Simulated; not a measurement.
# CoIr2: a trial structure relaxed, part 2 of 3

Aim: relax CoIr2 from this start, AlB2 type (P6/mmm, No. 191), and see where it ends.

DFT PBE, scalar-relativistic, plane waves, PAW. The steps go on from the part before.

## (4) Relaxing cell and atoms

Input file input.yaml:

```yaml
crystal:
  lattice:
    - [4.2967185285, 0.0, 0.0]
    - [-2.1483592643, 3.7210673986, 0.0]
    - [0.0, 0.0, 2.6691129491]
  atoms:
    - { symbol: Co, position: [0.0, 0.0, 0.0], spin: 2.06 }
    - { symbol: Ir, position: [0.3333333333, 0.6666666667, 0.5], spin: 0.29 }
    - { symbol: Ir, position: [0.6666666667, 0.3333333333, 0.5], spin: 0.29 }
basis:
  ecutwfc: 420
kpoints:
  mp_grid: { grid: [12, 12, 18] }
hamiltonian:
  xc: pbe
scf:
  occupations: { method: gaussian, width: 0.1 }
output:
  forces: true
  stress: true
  eigenvalues: true
  populations: true
magnetization:
  spin_polarized: true
relax:
  adjacent_minimum: "off"
  f_tol: 0.01
  max_steps: 80
  cell: { stress_tol: 0.05 }
```

The run is started by

```bash
dft run input.yaml --threads 1 --pin off --max-ram 2560MiB --backend cpu --events-out ev --progress --plain --runs-dir out
```

The log of the run:

```text
Warning: RAYON_NUM_THREADS=1 ignored (pool sized by the plan → 1); use --threads N
Engine: dft, x86_64-unknown-linux-gnu
Pseudopotentials: kind: paw
Pseudopotential: Co, paw, valence charge 17, recommended cutoff 420 eV (normal), Co.paw
Pseudopotential: Ir, paw, valence charge 17, recommended cutoff 420 eV (normal), Ir.paw
Functional definition: PBE
  parameter kappa = 0.804
  parameter beta = 0.06672455060314922
  exchange = pbe_x(kappa = kappa, mu = beta*pi^2/3)
  correlation = pbe_c(beta = beta)
Crystal: 3 atoms, lattice volume = 42.675 Å³
Basis set: ecut = 420 eV, 843 PW (Γ), exchange–correlation on 60×60×36 points (8 copies of the dense FFT grid, shifted against one another)
Bands: 33, of which v1, the nominal top of the filled ones, is band 26 counted from 1 (25 counted from 0)
Symmetry: 24 space group operations
Space group: P6/mmm (ITA 191), of the structure as read, at distance tolerance 3.5e-5 Å
Magnetic group: BNS 191.233 (UNI 1463), of the structure as read, at distance tolerance 3.5e-5 Å
k-points: 190 of 2592
Non-local potential: Co, projectors of the file, l = 0: 3, l = 1: 2, l = 2: 3, l = 3: 1
Non-local potential: Ir, projectors of the file, l = 0: 3, l = 1: 2, l = 2: 2, l = 3: 1
PAW form: soft (Blöchl's): semilocal exchange-correlation on the pseudo side does not see the compensation charge
PAW one-centre angular grid: Co, 590 points (default); XC on 64 Gauss nodes
PAW one-centre angular grid: Ir, 590 points (default); XC on 64 Gauss nodes
Initial density: superposition of atomic densities (chi_scale 0.1, normalization cell)
Starting moments: Σ|m| = 2.64 μB on 3 of 3 sites
Initial wavefunctions: pseudopotential atomic-orbital guess
Functional: x = pbe(κ = 0.804, μ = 0.2195149727645171), c = pbe(β = 0.06672455060314922)
iter 1 solved again at ethr=1.85e-3 eV; its pass at ethr=3.10e-3 eV (dr2=9.44e-1 eV) is discarded
SCF iter   1: F=—  HF=-28995.376058 eV  |F-HF|=—  |Δ(HF+E_count)|=         —  Δρ=4.00e-2 (↑2.34e-2 ↓4.00e-2)  dr2=9.46e-1  dr2_m=1.28e-1  M=2.495 μB ∫|m|=2.569 μB  β_m=0.30  ethr=1.85e-3  ⟨swp⟩=1.2  Hψ=58073  notcnv=0
Mixer restart at iter 1: flushing history
preconditioner: auto → none  [metal: Δε(μ)=0.001 eV  Ē_g=8.148 eV  σ=0.100 eV  W_gap=0.01  n_scr=8 (ndim 8)  ℏωp=29.5 eV  f_vac=0.000  D(μ)=3.95/eV (n_scr^D=44)  sad-step TF]
SCF iter   2: F=—  HF=-28995.273441 eV  |F-HF|=—  |Δ(HF+E_count)|=   1.03e-1  Δρ=2.09e-2 (↑1.98e-2 ↓2.09e-2)  dr2=4.07e-1  dr2_m=5.65e-2  M=2.464 μB ∫|m|=2.560 μB  β_m=0.48  ethr=1.85e-3  ⟨swp⟩=2.0  Hψ=15144  notcnv=0  defer=2
SCF iter   3: F=—  HF=-28995.825722 eV  |F-HF|=—  |Δ(HF+E_count)|=   5.52e-1  Δρ=2.97e-2 (↑1.74e-2 ↓2.97e-2)  dr2=7.97e-1  dr2_m=1.98e-2  M=2.505 μB ∫|m|=2.639 μB  β_m=0.36  ethr=7.98e-4  ⟨swp⟩=3.3  Hψ=26585  notcnv=0  defer=65
SCF iter   4: F=—  HF=-28995.772603 eV  |F-HF|=—  |Δ(HF+E_count)|=   5.31e-2  Δρ=5.46e-3 (↑5.46e-3 ↓3.45e-3)  dr2=1.44e-2  dr2_m=1.63e-3  M=2.442 μB ∫|m|=2.585 μB  β_m=0.51  ethr=7.98e-4  ⟨swp⟩=2.3  Hψ=19753  notcnv=0  defer=773
SCF iter   5: F=—  HF=-28995.875769 eV  |F-HF|=—  |Δ(HF+E_count)|=         —  Δρ=8.65e-3 (↑1.86e-3 ↓8.65e-3)  dr2=2.78e-2  dr2_m=7.73e-3  M=2.424 μB ∫|m|=2.576 μB  β_m=0.51  ethr=2.81e-5  ⟨swp⟩=2.1  Hψ=18255  notcnv=0  defer=773
Mixer restart at iter 5: flushing history
SCF iter   6: F=—  HF=-28995.904940 eV  |F-HF|=—  |Δ(HF+E_count)|=   2.92e-2  Δρ=8.62e-3 (↑6.64e-3 ↓8.62e-3)  dr2=7.76e-2  dr2_m=9.79e-4  M=2.474 μB ∫|m|=2.633 μB  β_m=0.31  ethr=2.81e-5  ⟨swp⟩=2.0  Hψ=24294  notcnv=0  defer=773
SCF iter   7: F=—  HF=-28995.894218 eV  |F-HF|=—  |Δ(HF+E_count)|=   1.07e-2  Δρ=2.13e-3 (↑2.13e-3 ↓2.13e-3)  dr2=3.69e-4  dr2_m=1.66e-3  M=2.438 μB ∫|m|=2.595 μB  β_m=0.34  ethr=2.81e-5  ⟨swp⟩=2.0  Hψ=27106  notcnv=0  defer=756
SCF iter   8: F=—  HF=-28995.900265 eV  |F-HF|=—  |Δ(HF+E_count)|=   6.05e-3  Δρ=1.17e-3 (↑1.17e-3 ↓9.25e-4)  dr2=7.63e-5  dr2_m=4.12e-4  M=2.431 μB ∫|m|=2.593 μB  β_m=0.58  ethr=7.24e-7  ⟨swp⟩=2.0  Hψ=22315  notcnv=0  defer=753
SCF iter   9: F=—  HF=-28995.900922 eV  |F-HF|=—  |Δ(HF+E_count)|=   6.57e-4  Δρ=4.27e-4 (↑2.96e-4 ↓4.27e-4)  dr2=1.48e-4  dr2_m=5.46e-6  M=2.426 μB ∫|m|=2.591 μB  β_m=0.59  ethr=1.50e-7  ⟨swp⟩=2.0  Hψ=22474  notcnv=0  defer=753
SCF iter  10: F=—  HF=-28995.900993 eV  |F-HF|=—  |Δ(HF+E_count)|=   7.10e-5  Δρ=6.23e-5 (↑4.54e-5 ↓6.23e-5)  dr2=2.46e-6  dr2_m=7.18e-7  M=2.427 μB ∫|m|=2.590 μB  β_m=0.56  ethr=1.50e-7  ⟨swp⟩=2.0  Hψ=22247  notcnv=0  defer=753
SCF iter  11: F=—  HF=-28995.900982 eV  |F-HF|=—  |Δ(HF+E_count)|=   1.12e-5  Δρ=3.29e-5 (↑2.02e-5 ↓3.29e-5)  dr2=1.47e-7  dr2_m=2.54e-7  M=2.426 μB ∫|m|=2.590 μB  β_m=0.67  ethr=4.83e-9  ⟨swp⟩=2.1  Hψ=17690  notcnv=0  defer=753
SCF iter  12: F=—  HF=-28995.900982 eV  |F-HF|=—  |Δ(HF+E_count)|=   9.73e-8  Δρ=4.36e-6 (↑4.08e-6 ↓4.36e-6)  dr2=6.22e-9  dr2_m=4.68e-9  M=2.426 μB ∫|m|=2.590 μB  β_m=0.71  ethr=2.87e-10  ⟨swp⟩=2.0  Hψ=17053  notcnv=0  defer=753
SCF iter  13: F=-28995.900982 eV  HF=-28995.900982 eV  |F-HF|=2.12e-9  |Δ(HF+E_count)|=   1.15e-9  Δρ=2.42e-6 (↑7.82e-7 ↓2.42e-6)  dr2=2.90e-9  dr2_m=5.29e-10  M=2.426 μB ∫|m|=2.590 μB  ethr=1.22e-11  ⟨swp⟩=5.8  Hψ=41917  notcnv=0
SCF 1 converged in 13 iterations: F = -28995.900982 eV  dr2 = 2.90e-9
relax step   1: F+E_penalty+E_count = -28995.90098169 eV  Δ(F+E_penalty+E_count) = +0.000e0 eV  max|allowed force component| = 1.141e-16 eV/Å  Δτ_max = 0.0000 Å  P = -0.298 GPa  Ω = 42.675 Å³  (13 SCF iters, dr2 threshold 1.00e-7 eV, accepted)
Crystal: 3 atoms, lattice volume = 42.499 Å³
Basis set: ecut = 420 eV, 795 PW (Γ), exchange–correlation on 60×60×36 points (8 copies of the dense FFT grid, shifted against one another)
Initial density: handed on by an earlier stage of this run
Starting moments: Σ|m| = 2.64 μB on 3 of 3 sites; this step starts from the density that it was given
Initial wavefunctions: those handed on with the density
iter 1 solved again at ethr=7.19e-7 eV; its pass at ethr=3.10e-3 eV (dr2=3.67e-4 eV) is discarded
SCF iter   1: F=—  HF=-28995.903261 eV  |F-HF|=—  |Δ(HF+E_count)|=         —  Δρ=1.02e-3 (↑1.02e-3 ↓6.08e-4)  dr2=4.29e-4  dr2_m=1.43e-4  M=2.415 μB ∫|m|=2.580 μB  β_m=0.65  ethr=7.19e-7  ⟨swp⟩=2.0  Hψ=64864  notcnv=0
preconditioner: auto → none  [metal: Δε(μ)=0.003 eV  Ē_g=8.301 eV  σ=0.100 eV  W_gap=0.02  n_scr=6 (ndim 8)  ℏωp=29.6 eV  f_vac=0.000  D(μ)=4.19/eV (n_scr^D=56)]
SCF iter   2: F=—  HF=-28995.903140 eV  |F-HF|=—  |Δ(HF+E_count)|=   1.21e-4  Δρ=6.60e-4 (↑3.88e-4 ↓6.60e-4)  dr2=2.37e-4  dr2_m=1.50e-5  M=2.416 μB ∫|m|=2.581 μB  β_m=0.44  ethr=7.19e-7  ⟨swp⟩=2.0  Hψ=22303  notcnv=0
SCF iter   3: F=—  HF=-28995.903167 eV  |F-HF|=—  |Δ(HF+E_count)|=   2.74e-5  Δρ=4.12e-4 (↑4.12e-4 ↓1.78e-4)  dr2=2.82e-5  dr2_m=2.70e-5  M=2.415 μB ∫|m|=2.580 μB  β_m=0.45  ethr=4.64e-7  ⟨swp⟩=2.0  Hψ=22294  notcnv=0
SCF iter   4: F=—  HF=-28995.903179 eV  |F-HF|=—  |Δ(HF+E_count)|=   1.12e-5  Δρ=1.84e-4 (↑1.78e-4 ↓1.84e-4)  dr2=2.50e-6  dr2_m=1.18e-5  M=2.414 μB ∫|m|=2.580 μB  β_m=0.60  ethr=5.53e-8  ⟨swp⟩=2.3  Hψ=18688  notcnv=0
SCF iter   5: F=—  HF=-28995.903200 eV  |F-HF|=—  |Δ(HF+E_count)|=   2.16e-5  Δρ=1.01e-4 (↑6.07e-5 ↓1.01e-4)  dr2=1.55e-6  dr2_m=2.30e-6  M=2.413 μB ∫|m|=2.579 μB  β_m=0.66  ethr=4.90e-9  ⟨swp⟩=2.2  Hψ=20585  notcnv=0
SCF iter   6: F=—  HF=-28995.903206 eV  |F-HF|=—  |Δ(HF+E_count)|=   6.01e-6  Δρ=2.68e-5 (↑2.54e-5 ↓2.68e-5)  dr2=1.92e-7  dr2_m=2.39e-7  M=2.412 μB ∫|m|=2.578 μB  β_m=0.69  ethr=3.04e-9  ⟨swp⟩=2.0  Hψ=22359  notcnv=0
SCF iter   7: F=—  HF=-28995.903207 eV  |F-HF|=—  |Δ(HF+E_count)|=   2.83e-7  Δρ=1.11e-5 (↑1.11e-5 ↓7.76e-6)  dr2=2.62e-8  dr2_m=2.56e-8  M=2.411 μB ∫|m|=2.577 μB  β_m=0.85  ethr=3.77e-10  ⟨swp⟩=2.0  Hψ=20137  notcnv=0
SCF iter   8: F=-28995.903207 eV  HF=-28995.903207 eV  |F-HF|=2.17e-7  |Δ(HF+E_count)|=   1.45e-7  Δρ=1.78e-5 (↑6.51e-6 ↓1.78e-5)  dr2=2.47e-7  dr2_m=3.50e-8  M=2.411 μB ∫|m|=2.577 μB  ethr=5.13e-11  ⟨swp⟩=1.9  Hψ=34952  notcnv=0
SCF 2 converged in 8 iterations: F = -28995.903207 eV  dr2 = 2.47e-7
relax step   2: F+E_penalty+E_count = -28995.90320653 eV  Δ(F+E_penalty+E_count) = -2.225e-3 eV  max|allowed force component| = 6.168e-17 eV/Å  Δτ_max = 0.0000 Å  P = +0.379 GPa  Ω = 42.499 Å³  energy of the carried Pulay correction = +8.794e-5 eV  (8 SCF iters, dr2 threshold 3.00e-7 eV, accepted)
Crystal: 3 atoms, lattice volume = 42.595 Å³
iter 1 solved again at ethr=9.59e-8 eV; its pass at ethr=3.10e-3 eV (dr2=4.89e-5 eV) is discarded
SCF iter   1: F=—  HF=-28995.903908 eV  |F-HF|=—  |Δ(HF+E_count)|=         —  Δρ=4.67e-4 (↑4.67e-4 ↓2.23e-4)  dr2=7.26e-5  dr2_m=3.00e-5  M=2.418 μB ∫|m|=2.583 μB  β_m=0.65  ethr=9.59e-8  ⟨swp⟩=3.0  Hψ=63206  notcnv=0
preconditioner: auto → none  [metal: Δε(μ)=0.002 eV  Ē_g=8.291 eV  σ=0.100 eV  W_gap=0.01  n_scr=6 (ndim 8)  ℏωp=29.6 eV  f_vac=0.000  D(μ)=4.19/eV (n_scr^D=56)]
SCF iter   2: F=—  HF=-28995.903889 eV  |F-HF|=—  |Δ(HF+E_count)|=   1.85e-5  Δρ=3.19e-4 (↑1.80e-4 ↓3.19e-4)  dr2=5.44e-5  dr2_m=3.14e-6  M=2.417 μB ∫|m|=2.583 μB  β_m=0.42  ethr=9.59e-8  ⟨swp⟩=2.0  Hψ=22388  notcnv=0
SCF iter   3: F=—  HF=-28995.903894 eV  |F-HF|=—  |Δ(HF+E_count)|=   4.76e-6  Δρ=1.72e-4 (↑1.72e-4 ↓1.07e-4)  dr2=2.87e-6  dr2_m=6.77e-6  M=2.418 μB ∫|m|=2.584 μB  β_m=0.48  ethr=9.59e-8  ⟨swp⟩=2.0  Hψ=22288  notcnv=0
SCF iter   4: F=—  HF=-28995.903903 eV  |F-HF|=—  |Δ(HF+E_count)|=   8.48e-6  Δρ=1.02e-4 (↑5.55e-5 ↓1.02e-4)  dr2=1.21e-6  dr2_m=2.30e-6  M=2.419 μB ∫|m|=2.584 μB  β_m=0.59  ethr=5.63e-9  ⟨swp⟩=2.3  Hψ=20529  notcnv=0
SCF iter   5: F=—  HF=-28995.903910 eV  |F-HF|=—  |Δ(HF+E_count)|=   7.23e-6  Δρ=4.02e-5 (↑2.11e-5 ↓4.02e-5)  dr2=3.44e-7  dr2_m=3.07e-7  M=2.420 μB ∫|m|=2.585 μB  β_m=0.67  ethr=2.37e-9  ⟨swp⟩=2.0  Hψ=22304  notcnv=0
SCF iter   6: F=—  HF=-28995.903911 eV  |F-HF|=—  |Δ(HF+E_count)|=   8.44e-7  Δρ=9.44e-6 (↑9.44e-6 ↓8.02e-6)  dr2=2.73e-8  dr2_m=2.34e-8  M=2.420 μB ∫|m|=2.585 μB  β_m=0.70  ethr=6.75e-10  ⟨swp⟩=2.0  Hψ=22363  notcnv=0
SCF iter   7: F=—  HF=-28995.903911 eV  |F-HF|=—  |Δ(HF+E_count)|=   3.32e-8  Δρ=4.67e-6 (↑4.67e-6 ↓3.14e-6)  dr2=7.55e-9  dr2_m=3.62e-9  M=2.420 μB ∫|m|=2.586 μB  β_m=0.85  ethr=5.36e-11  ⟨swp⟩=2.0  Hψ=17882  notcnv=0
SCF iter   8: F=-28995.903911 eV  HF=-28995.903911 eV  |F-HF|=8.66e-8  |Δ(HF+E_count)|=   5.18e-8  Δρ=1.14e-5 (↑3.37e-6 ↓1.14e-5)  dr2=9.73e-8  dr2_m=1.23e-8  M=2.420 μB ∫|m|=2.586 μB  ethr=1.48e-11  ⟨swp⟩=1.1  Hψ=33220  notcnv=0
SCF 3 converged in 8 iterations: F = -28995.903911 eV  dr2 = 9.73e-8
relax step   3: F+E_penalty+E_count = -28995.90391081 eV  Δ(F+E_penalty+E_count) = -7.043e-4 eV  max|allowed force component| = 8.943e-17 eV/Å  Δτ_max = 0.0000 Å  P = -0.097 GPa  Ω = 42.595 Å³  energy of the carried Pulay correction = +3.403e-5 eV  (8 SCF iters, dr2 threshold 3.00e-7 eV, accepted)
[... 10 lines left out ...]
relax step   4: F+E_penalty+E_count = -28995.90392864 eV  Δ(F+E_penalty+E_count) = -1.783e-5 eV  max|allowed force component| = 1.295e-16 eV/Å  Δτ_max = 0.0000 Å  P = +0.028 GPa  Ω = 42.575 Å³  energy of the carried Pulay correction = +4.734e-5 eV  (6 SCF iters, dr2 threshold 2.67e-8 eV, accepted)
Initial wavefunctions: pseudopotential atomic-orbital guess (no wavefunctions were taken with the density)
iter 1 solved again at ethr=3.14e-8 eV; its pass at ethr=3.10e-3 eV (dr2=1.60e-5 eV) is discarded
SCF iter   1: F=—  HF=-28995.903808 eV  |F-HF|=—  |Δ(HF+E_count)|=         —  Δρ=1.55e-4 (↑1.55e-4 ↓1.23e-4)  dr2=7.01e-7  dr2_m=1.04e-7  M=2.418 μB ∫|m|=2.584 μB  β_m=0.65  ethr=3.14e-8  ⟨swp⟩=3.2  Hψ=78292  notcnv=0
SCF iter   2: F=—  HF=-28995.903874 eV  |F-HF|=—  |Δ(HF+E_count)|=   6.59e-5  Δρ=5.42e-5 (↑5.42e-5 ↓4.29e-5)  dr2=8.55e-8  dr2_m=1.44e-8  M=2.418 μB ∫|m|=2.584 μB  β_m=0.64  ethr=1.37e-9  ⟨swp⟩=1.0  Hψ=12561  notcnv=0
SCF iter   3: F=—  HF=-28995.903883 eV  |F-HF|=—  |Δ(HF+E_count)|=   9.34e-6  Δρ=4.12e-6 (↑4.12e-6 ↓2.89e-6)  dr2=1.03e-8  dr2_m=2.87e-10  M=2.418 μB ∫|m|=2.584 μB  β_m=0.51  ethr=1.68e-10  ⟨swp⟩=2.0  Hψ=15190  notcnv=0
SCF iter   4: F=—  HF=-28995.903883 eV  |F-HF|=—  |Δ(HF+E_count)|=  6.15e-10  Δρ=1.07e-6 (↑8.06e-7 ↓1.07e-6)  dr2=5.54e-10  dr2_m=8.60e-11  M=2.418 μB ∫|m|=2.584 μB  β_m=0.55  ethr=2.02e-11  ⟨swp⟩=2.0  Hψ=22186  notcnv=0
SCF iter   5: F=—  HF=-28995.903882 eV  |F-HF|=—  |Δ(HF+E_count)|=   1.17e-6  Δρ=4.19e-7 (↑2.38e-7 ↓4.19e-7)  dr2=5.85e-11  dr2_m=2.01e-11  M=2.418 μB ∫|m|=2.584 μB  β_m=0.72  ethr=1.09e-12  ⟨swp⟩=2.0  Hψ=20652  notcnv=0
SCF iter   6: F=—  HF=-28995.903882 eV  |F-HF|=—  |Δ(HF+E_count)|=  2.44e-10  Δρ=2.57e-7 (↑1.10e-7 ↓2.57e-7)  dr2=2.03e-11  dr2_m=1.13e-11  M=2.418 μB ∫|m|=2.584 μB  β_m=0.79  ethr=1.00e-12  ⟨swp⟩=2.3  Hψ=16475  notcnv=0
SCF iter   7: F=—  HF=-28995.903882 eV  |F-HF|=—  |Δ(HF+E_count)|=  5.82e-11  Δρ=1.33e-7 (↑6.39e-8 ↓1.33e-7)  dr2=2.65e-12  dr2_m=3.35e-12  M=2.418 μB ∫|m|=2.584 μB  β_m=0.84  ethr=1.00e-12  ⟨swp⟩=1.0  Hψ=12540  notcnv=0
SCF iter   8: F=—  HF=-28995.903882 eV  |F-HF|=—  |Δ(HF+E_count)|=  3.64e-12  Δρ=6.57e-8 (↑6.57e-8 ↓3.89e-8)  dr2=6.48e-13  dr2_m=9.37e-13  M=2.418 μB ∫|m|=2.584 μB  β_m=0.92  ethr=1.00e-12  ⟨swp⟩=1.0  Hψ=12540  notcnv=0
SCF iter   9: F=-28995.903882 eV  HF=-28995.903882 eV  |F-HF|=1.82e-11  |Δ(HF+E_count)|=  3.64e-12  Δρ=1.52e-7 (↑3.97e-8 ↓1.52e-7)  dr2=1.43e-11  dr2_m=2.10e-12  M=2.418 μB ∫|m|=2.584 μB  ethr=1.00e-12  ⟨swp⟩=3.1  Hψ=42435  notcnv=0
SCF 5 converged in 9 iterations: F = -28995.903882 eV  dr2 = 1.43e-11
relax step   5: F+E_penalty+E_count = -28995.90388212 eV  Δ(F+E_penalty+E_count) = +4.652e-5 eV  max|allowed force component| = 1.172e-16 eV/Å  Δτ_max = 0.0000 Å  P = +0.029 GPa  Ω = 42.575 Å³  stress off target by 3.60e-2 GPa  SCF on the basis re-selected at this cell (its energy is not comparable with the rows above)  (9 SCF iters)
basis re-selected at this cell: Δ(F+E_penalty+E_count) = +4.652e-5 eV, ΔP = +0.000 GPa vs the last step (what re-selecting the basis moved, of the pressure what is left beyond the Pulay correction that the steps carried, after the strain that the cell walked since its last selection, with what the two solves' SCF thresholds leave and, on support functions, any second-order correction that the steps lacked; it is no measure of the basis error at this ecutwfc). This SCF's stress stands 3.60e-2 GPa from its target on what of the cell is left free (relax.cell.stress_tol is 5.00e-2 GPa) and its largest allowed force component is 1.17e-16 eV/Å (relax.f_tol is 1.00e-2 eV/Å): within both
SCF converged after 9 iterations
Magnetization: 2.4185 μB (26.7092 up, 24.2908 down)
Absolute magnetization: 2.5841 μB (∫|ρ↑−ρ↓|, with the PAW one-centre terms)
Spin contamination: 0.1090 ħ² per cell (⟨S²⟩ above its minimum at these occupations)
Per-site moments (μB) at R_I (Å): [(1.9022381031199451, 1.0936685929977852), (0.2802664093372295, 1.0255156749684835), (0.28026640933722974, 1.0255156749684835)]
Free energy (F): -28995.903882 eV
Harris-Foulkes:  -28995.903882 eV  (|F-HF|=1.82e-11)
Internal energy: -28995.883003 eV  (E = F + TS)
E sigma→0 (E₀):  -28995.893442 eV
Entropy (-TS):   -0.020880 eV (-6.960 meV/atom)
Fermi energy:    21.551825 eV
--- Per-component energies (eV) ---
  E_band       = -496.205040
  E_kinetic    = 1692.680173
  E_local      = -5369.377571  (includes V_loc(G=0)·N_el)
  E_nonlocal   = 604.188584
  E_hartree    = 2165.789098
  E_xc         = -692.318088
  E_vxc        = -801.826501  (∫ρ·V_xc dr)
  E_paw        = -19963.025263  (= ΣΔE_a)
  E_vpaw       = -953.448245  (= ΣTr[D̂ρ^β])
  E_aug_tail   = 0.000213  (compensation charges beyond the density's cutoff)
  E_ewald      = -7433.820148
  E_smearing   = -0.020880  (= −TS)
  E_closure    = -0.000000  (closes the sum)
  Σ components = -28995.903882   (vs F -28995.903882, Δ=0.00e0)
--- Forces (eV/Å), atoms counted from 1 ---
  atom   1  Co     0.00000000     0.00000000     0.00000000
  atom   2  Ir     0.00000000     0.00000000    -0.00000000
  atom   3  Ir     0.00000000    -0.00000000     0.00000000
  max |Σ_I F_I| component: 2.31e-17 eV/Å
--- Stress (GPa, compression-positive) ---
        0.036017      -0.000000       0.000000
       -0.000000       0.036017      -0.000000
        0.000000      -0.000000       0.014432
  P = ⅓ Tr σ = 0.0288 GPa (0.288 kbar)
--- Band table (eV; the first three rows and the last of 380) ---
  k-point 0 ↑: bands = ["-74.7692", "-71.1108", "-71.0047", "-38.0597", "-38.0597", "-37.9241", "-28.3640", "-28.3640", "-27.7049", "-27.7049", "-27.6480", "-27.5106", "11.6664", "15.2935", "16.8549", "17.2039", "17.2039", "17.6308", "17.6308", "18.4901", "18.7927", "18.7927", "19.3325", "19.3325", "19.7032", "19.7032", "22.0904", "22.0904", "26.9694", "27.7602", "27.7602", "29.6573", "29.6573"]
  k-point 1 ↑: bands = ["-74.7690", "-71.1099", "-71.0038", "-38.0595", "-38.0595", "-37.9266", "-28.3623", "-28.3623", "-27.7035", "-27.7035", "-27.6646", "-27.5260", "11.7523", "15.3759", "17.0017", "17.1897", "17.1897", "17.5868", "17.5868", "18.5364", "18.7171", "18.7171", "19.3420", "19.3420", "19.7264", "19.7264", "22.0054", "22.0054", "26.9879", "27.9163", "27.9163", "29.7370", "29.7370"]
  k-point 2 ↑: bands = ["-74.7683", "-71.1073", "-71.0013", "-38.0588", "-38.0588", "-37.9338", "-28.3573", "-28.3573", "-27.7122", "-27.6997", "-27.6997", "-27.5703", "12.0017", "15.6188", "17.1499", "17.1499", "17.4289", "17.4289", "17.4368", "18.5661", "18.5661", "18.6735", "19.3633", "19.3633", "19.7752", "19.7752", "21.7796", "21.7796", "27.0472", "28.3503", "28.3503", "29.9553", "29.9553"]
  k-point 189 ↓: bands = ["-72.5187", "-70.8596", "-70.8596", "-35.8534", "-35.8444", "-35.8444", "-28.1832", "-27.8634", "-27.8634", "-27.7892", "-27.7892", "-27.3828", "14.8124", "16.0093", "16.7658", "16.7658", "17.1535", "17.1535", "19.0147", "19.0147", "20.3453", "20.6261", "20.6261", "22.1009", "22.7763", "23.2332", "23.2332", "23.2665", "26.1501", "26.1501", "27.7203", "27.7203", "28.0498"]
--- Relaxed structure (4 steps of the walk, 4 accepted, 1 SCFs on fresh bases) ---
  F+E_penalty+E_count = -28995.90388212 eV   max|allowed force component| = 1.172e-16 eV/Å   (the final SCF, on the basis selected at the relaxed cell)
  cell:  # Å, volume = 42.5746 Å³
    - [4.306049098190798, 2.8929992188843123e-11, -3.5741649278620705e-19]
    - [-2.1530245491204534, 3.729147908961839, 1.787082463951831e-19]
    - [-2.2202640987275084e-19, -2.451690945250471e-35, 2.651317801206752]
  atoms:
    - { symbol: Co, position: [9.601300885903955e-36, -7.1885360147858165e-37, 2.897817305224548e-70] }
    - { symbol: Ir, position: [0.33333333333333326, 0.6666666666666665, 0.4999999999999999] }
    - { symbol: Ir, position: [0.6666666666666666, 0.3333333333333333, 0.4999999999999999] }
--- Löwdin populations: 3 sites ---
  site symbol       q [e]    m [muB]
     0     Co     16.6506     1.8643
     1     Ir     16.8737     0.3138
     2     Ir     16.8737     0.3138
  spilling = 0.011804 (of n_electrons = 51.000000)
```

It took 3.6 min on 1 thread of Intel Xeon Platinum 8259CL at 2.50GHz (Skylake/Cascade Lake), shared host; peak memory 0.71 GiB.

Step by step:

| step | energy from step 1 (eV/cell) | largest force component (eV/Å) | pressure (GPa) | volume (Å³) |
| --- | --- | --- | --- | --- |
| 1 | 0.0000 | 0.0000 | -0.30 | 42.67 |
| 2 | -0.0022 | 0.0000 | 0.38 | 42.50 |
| 3 | -0.0029 | 0.0000 | -0.10 | 42.60 |
| 4 | -0.0029 | 0.0000 | 0.03 | 42.57 |
| 5 | -0.0029 | 0.0000 | 0.03 | 42.57 |

Step 1 is the start. Step 5 repeats the geometry before it on a plane-wave basis chosen anew for that cell, so its energy need not be comparable with the rows above.

|  | before | after | change |
| --- | --- | --- | --- |
| a (Å) | 4.297 | 4.306 | +0.2 % |
| b (Å) | 4.297 | 4.306 | +0.2 % |
| c (Å) | 2.669 | 2.651 | -0.7 % |
| volume (Å³/atom) | 14.22 | 14.19 | -0.2 % |
| shortest distance (Å) | 2.481 | 2.486 | +0.2 % |
| space group (0.01 Å) | P6/mmm | P6/mmm | same |

Forces and stress were held to the start's 24 operations: a distortion of lower symmetry was not tested.

By site:

```csv
atom,moment in the atom's sphere (μB),Löwdin electrons
Co1,1.90,16.65
Ir2,0.28,16.87
Ir3,0.28,16.87
```

The Löwdin counts miss 0.60 of the 51 electrons, which the atomic orbitals do not span, so they are no charges.

[end of part 2 of 3]
